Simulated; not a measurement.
# ZnS2: one candidate of a structure search, part 3 of 3

Where does this trial cell of ZnS2 go when cell and atoms are let free?

DFT PBE, scalar-relativistic, plane waves, PAW.

## Step 6: Changing settings: n_extra_bands 2

input.yaml reads:

```yaml
crystal:
  lattice:
    - [4.4567812205, 0.0, 0.0]
    - [-2.2283906102, 3.8596857561, 0.0]
    - [0.0, 0.0, 5.4765952879]
  atoms:
    - { symbol: Zn, position: [0.0, 0.0, 0.5] }
    - { symbol: S, position: [0.3333333333, 0.6666666667, 0.5] }
    - { symbol: S, position: [0.6666666667, 0.3333333333, 0.5] }
basis:
  ecutwfc: 420
kpoints:
  mp_grid: { grid: [12, 12, 8] }
hamiltonian:
  xc: pbe
scf:
  occupations: { method: gaussian, width: 0.1 }
  n_extra_bands: 2
output:
  forces: true
  eigenvalues: true
  stress: true
relax:
  adjacent_minimum: "off"
  f_tol: 0.01
  max_steps: 80
  cell: { stress_tol: 0.05 }
```

The run is started by

```sh
$ dft run input.yaml --threads 1 --pin off --max-ram 2560MiB --backend cpu --events-out ev --progress --plain --runs-dir out
```

Standard output, cut to the lines that bear on the results:

```text
Warning: RAYON_NUM_THREADS=1 ignored (pool sized by the plan → 1); use --threads N
scf.n_extra_bands = 2 over 12 filled bands (N_el = 24.0): the run solves 14 bands
[...]
Pseudopotentials: kind: paw
Pseudopotential: Zn, paw, valence charge 12, recommended cutoff 420 eV (normal), Zn.paw
Pseudopotential: S, paw, valence charge 6, recommended cutoff 420 eV (normal), S.paw
Functional definition: PBE
[...]
Crystal: 3 atoms, lattice volume = 94.207 Å³
[...]
  F+E_penalty+E_count = -5121.91242124 eV   max|allowed force component| = 1.912e-16 eV/Å   (the final SCF, on the basis selected at the relaxed cell)
  cell:  # Å, volume = 94.2072 Å³
    - [4.456781220521699, -2.8867458455941675e-11, 0.0]
    - [-2.2283906102358495, 3.859685756095642, 0.0]
    - [0.0, 0.0, 5.4765952879]
  atoms:
    - { symbol: Zn, position: [0.0, 0.0, 0.49999999999999994] }
    - { symbol: S, position: [0.3333333333333333, 0.6666666666666666, 0.49999999999999994] }
    - { symbol: S, position: [0.6666666666666666, 0.3333333333333333, 0.49999999999999994] }
```

It took 19 s on 1 thread of Arm Neoverse V1, shared host; peak memory 0.42 GiB.

| run | ending | energy change | pressure (GPa) | gap (eV) | force (eV/Å) | cycles | time |
| --- | --- | --- | --- | --- | --- | --- | --- |
| step 5 | converged | 0 | 0.0 | 0.00 | 0.00 | - | 21 s |
| variant | converged | 0.0 meV/atom | 0.0 | 0.00 | 0.00 | - | 19 s |

The changed band count doesn't alter the result here (within 0.5 meV/atom).

## Step 7: What came out

This closing draws on all 3 parts. Changes of volume or cell count from the first structure of part 1.

| quantity | value |
| --- | --- |
| symmetry at the end (tolerance 0.05 Å) | space group P6/mmm (No. 191) |
| conventional cell | a = 4.457 Å, b = 4.457 Å, c = 5.477 Å, α = 90.00°, β = 90.00°, γ = 120.00° |
| volume | 31.40 Å³/atom |
| energy over the elements | +0.41 eV/atom |
| gap on the mesh | none (metal) |

**Reading.** The space group P6/mmm (No. 191) is kept, and the volume per atom grows by 30.7 % from the first guess. The formation energy is positive, so the separate elements lie lower. No finished test with a distortion of lower symmetry is shown, so the end may be a saddle point. Spin polarisation is off in the runs that give these values; a magnetic solution could lie lower. Layers here are held mostly by dispersion, which this level lacks, so their spacing and the stiffness across them are unreliable there.
